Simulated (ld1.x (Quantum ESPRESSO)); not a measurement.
**Zn: generating and testing a TM potential**

Task: generate the file, and judge it by its errors in other configurations, its logarithmic derivatives, its ghosts and its cutoff.

The numbers are computed with ld1.x (Quantum ESPRESSO) 7.5 (LDA (PW92), scalar-relativistic, spin-unpolarised reference atom).

### Step 1. Settings

Typed settings, in words:

| Property | Result |
| --- | --- |
| element | zinc (Zn, Z = 30) |
| type | norm-conserving Troullier–Martins (Kleinman–Bylander form) |
| frozen core | [Ar] |
| valence charge | 12 |
| reference configuration | 3d10 4s2 4p0 |
| partial waves | 4s (bound): rc 2.00 bohr; 3d (bound): rc 1.40 bohr; 4p (bound, empty): rc 2.40 bohr |
| local potential | the p channel |
| core correction | not asked for |

### Step 2. The generation run

Contents of Zn.in:

```
 &input
   title='Zn', zed=30., rel=1, dft='PW', iswitch=3,
   config='[Ar] 3d10 4s2 4p0',
   nld=3, rlderiv=2.60, eminld=-3.0, emaxld=5.0, deld=0.02
 /
 &inputp
   pseudotype=2, tm=.true., lloc=1,
   nlcc=.false.,
   file_pseudopw='Zn.UPF', file_wfcaegen='ae.wfc', file_wfcncgen='nc.wfc', file_beta='beta', file_chi='chi'
 /
3
4S  1  0   2.00   0.00  2.00  2.00  0.0
3D  3  2  10.00   0.00  1.40  1.40  0.0
4P  2  1   0.00   0.00  2.40  2.40  0.0
 &test
   configts(1)='3d10 4s2 4p0'
 /
```

Run with:

```
$ ld1.x < Zn.in > Zn.out
```

The output, Zn.out (without the banner and most projector matrices):

```text
     Program LD1 v.7.5
     --------------------------- All-electron run ----------------------------

     Zn
     scalar relativistic calculation

     atomic number is 30.00
     dft =PW   lsd =0 sic =0 latt =0  beta=0.20 tr2=1.0E-14
     Exchange-correlation= PW
                           (   1   4   0   0   0   0   0)
     mesh =1201 r(mesh) =  99.36527 a.u. xmin = -7.00 dx = 0.01250
     1 Ry =  13.60569312 eV, c = 137.03599908

     n l     nl                  e(Ry)          e(Ha)          e(eV)
     1 0     1S 1( 2.00)      -698.7668      -349.3834     -9507.2061
     2 0     2S 1( 2.00)       -84.9771       -42.4885     -1156.1722
     2 1     2P 1( 6.00)       -73.7524       -36.8762     -1003.4524
     3 0     3S 1( 2.00)        -9.4539        -4.7270      -128.6270
     3 1     3P 1( 6.00)        -6.1197        -3.0599       -83.2634
     3 2     3D 1(10.00)        -0.7662        -0.3831       -10.4246
     4 0     4S 1( 2.00)        -0.4571        -0.2286        -6.2195
     4 1     4P 1( 0.00)        -0.0904        -0.0452        -1.2296

     final scf error:  5.8E-15 reached in  34 iterations

     Etot =   -3586.640087 Ry,   -1793.320044 Ha,  -48798.724372 eV

     Ekin =    3642.273398 Ry,    1821.136699 Ha,   49555.654122 eV
     Encl =   -8648.411760 Ry,   -4324.205880 Ha, -117667.636403 eV
     Eh   =    1557.030336 Ry,     778.515168 Ha,   21184.476938 eV
     Exc  =    -137.532062 Ry,     -68.766031 Ha,   -1871.219029 eV

     normalization and overlap integrals

     s(1S/1S) =  1.000000  <r> =   0.0504  <r2> =    0.0034  r(max) =   0.0329
     s(2S/2S) =  1.000000  <r> =   0.2266  <r2> =    0.0606  r(max) =   0.1894
     s(2P/2P) =  1.000000  <r> =   0.1985  <r2> =    0.0483  r(max) =   0.1513
     s(3S/3S) =  1.000000  <r> =   0.6823  <r2> =    0.5385  r(max) =   0.5908
     s(3P/3P) =  1.000000  <r> =   0.7141  <r2> =    0.6034  r(max) =   0.5908
     s(3D/3D) =  1.000000  <r> =   0.9119  <r2> =    1.1331  r(max) =   0.5620
     s(4S/4S) =  1.000000  <r> =   2.6304  <r2> =    8.1232  r(max) =   2.0882
     s(4P/4P) =  1.000000  <r> =   4.1512  <r2> =   21.1518  r(max) =   3.0383

     ------------------------ End of All-electron run ------------------------

     --------------------- Generating NC pseudopotential ---------------------

      Generating local pot.: lloc=1, matching radius rcloc =   2.4000

      Wfc   4S  rcut= 2.011  Using Troullier-Martins method

      Wfc   3D  rcut= 1.417  Using Troullier-Martins method

     ------------------- End of pseudopotential generation -------------------

     [... the all-electron block is printed once more ...]


     Computing logarithmic derivative in   2.59886
     Computing logarithmic derivative in   2.59886
     Computing the partial wave expansion
     R is outside the sphere for l=    0 j= 0.00
       no projector for channel:   1
     R is outside the sphere for l=    2 j= 0.00

     ---------------------- Testing the pseudopotential ----------------------

     Zn
     scalar relativistic calculation

     atomic number is 30.00   valence charge is 12.00
     dft =PW   lsd =0 sic =0 latt =0  beta=0.20 tr2=1.0E-14
     mesh =1201 r(mesh) =  99.36527 xmin = -7.00 dx = 0.01250

     n l     nl             e AE (Ry)        e PS (Ry)    De AE-PS (Ry)
     3 2     3D   1(10.00)       -0.76619       -0.76620        0.00000
     1 0     4S   1( 2.00)       -0.45713       -0.45713        0.00000
     2 1     4P   1( 0.00)       -0.09037       -0.09037       -0.00000

     eps = 4.6E-15  iter =  7

     Etot =   -3586.640087 Ry,   -1793.320044 Ha,  -48798.724372 eV
     Etotps =  -119.752280 Ry,     -59.876140 Ha,   -1629.312776 eV

     Ekin =     158.299130 Ry,      79.149565 Ha,    2153.769380 eV
     Encl =    -216.963027 Ry,    -108.481514 Ha,   -2951.932368 eV
     Ehrt =     116.586935 Ry,      58.293468 Ha,    1586.246061 eV
     Ecxc =     -17.218104 Ry,      -8.609052 Ha,    -234.264245 eV
     Epseu=    -160.457213 Ry,     -80.228607 Ha,   -2183.131605 eV

     ---------------------- End of pseudopotential test ----------------------
```

Wall time 1.7 s (1 thread of Neoverse-V1, shared host). This counts the later configuration tests of the new file too.

Partial waves on a coarse radial grid (AE all-electron, PS pseudo):

| r (bohr) | 4s AE | 4s PS | 3d AE | 3d PS |
| --- | --- | --- | --- | --- |
| 0.120 | 0.1476 | 0.0189 | 0.1795 | 0.0317 |
| 0.240 | 0.0624 | 0.0391 | 0.5775 | 0.2174 |
| 0.360 | -0.1713 | 0.0618 | 0.8758 | 0.5655 |
| 0.480 | -0.2781 | 0.0886 | 1.0123 | 0.9261 |
| 0.600 | -0.2507 | 0.1208 | 1.0310 | 1.1333 |
| 0.720 | -0.1452 | 0.1601 | 0.9846 | 1.1438 |
| 0.840 | -0.0091 | 0.2075 | 0.9090 | 1.0301 |
| 0.960 | 0.1294 | 0.2633 | 0.8240 | 0.8847 |
| 1.080 | 0.2560 | 0.3265 | 0.7395 | 0.7589 |
| 1.200 | 0.3646 | 0.3942 | 0.6600 | 0.6630 |
| 1.320 | 0.4538 | 0.4619 | 0.5874 | 0.5874 |
| 1.440 | 0.5242 | 0.5240 | 0.5220 | 0.5220 |
| 1.560 | 0.5776 | 0.5761 | 0.4637 | 0.4637 |
| 1.680 | 0.6161 | 0.6153 | 0.4120 | 0.4120 |
| 1.800 | 0.6418 | 0.6417 | 0.3662 | 0.3662 |
| 1.920 | 0.6568 | 0.6568 | 0.3257 | 0.3257 |
| 2.040 | 0.6629 | 0.6629 | 0.2898 | 0.2898 |
| 2.160 | 0.6617 | 0.6617 | 0.2581 | 0.2581 |
| 2.280 | 0.6546 | 0.6546 | 0.2300 | 0.2300 |
| 2.400 | 0.6427 | 0.6427 | 0.2051 | 0.2051 |
| 2.520 | 0.6271 | 0.6271 | 0.1830 | 0.1830 |
| 2.640 | 0.6086 | 0.6086 | 0.1634 | 0.1634 |
| 2.760 | 0.5879 | 0.5879 | 0.1460 | 0.1460 |
| 2.880 | 0.5657 | 0.5657 | 0.1305 | 0.1305 |
| 3.000 | 0.5424 | 0.5424 | 0.1166 | 0.1166 |
| 3.120 | 0.5185 | 0.5185 | 0.1043 | 0.1043 |

[end of part 1 of 2]
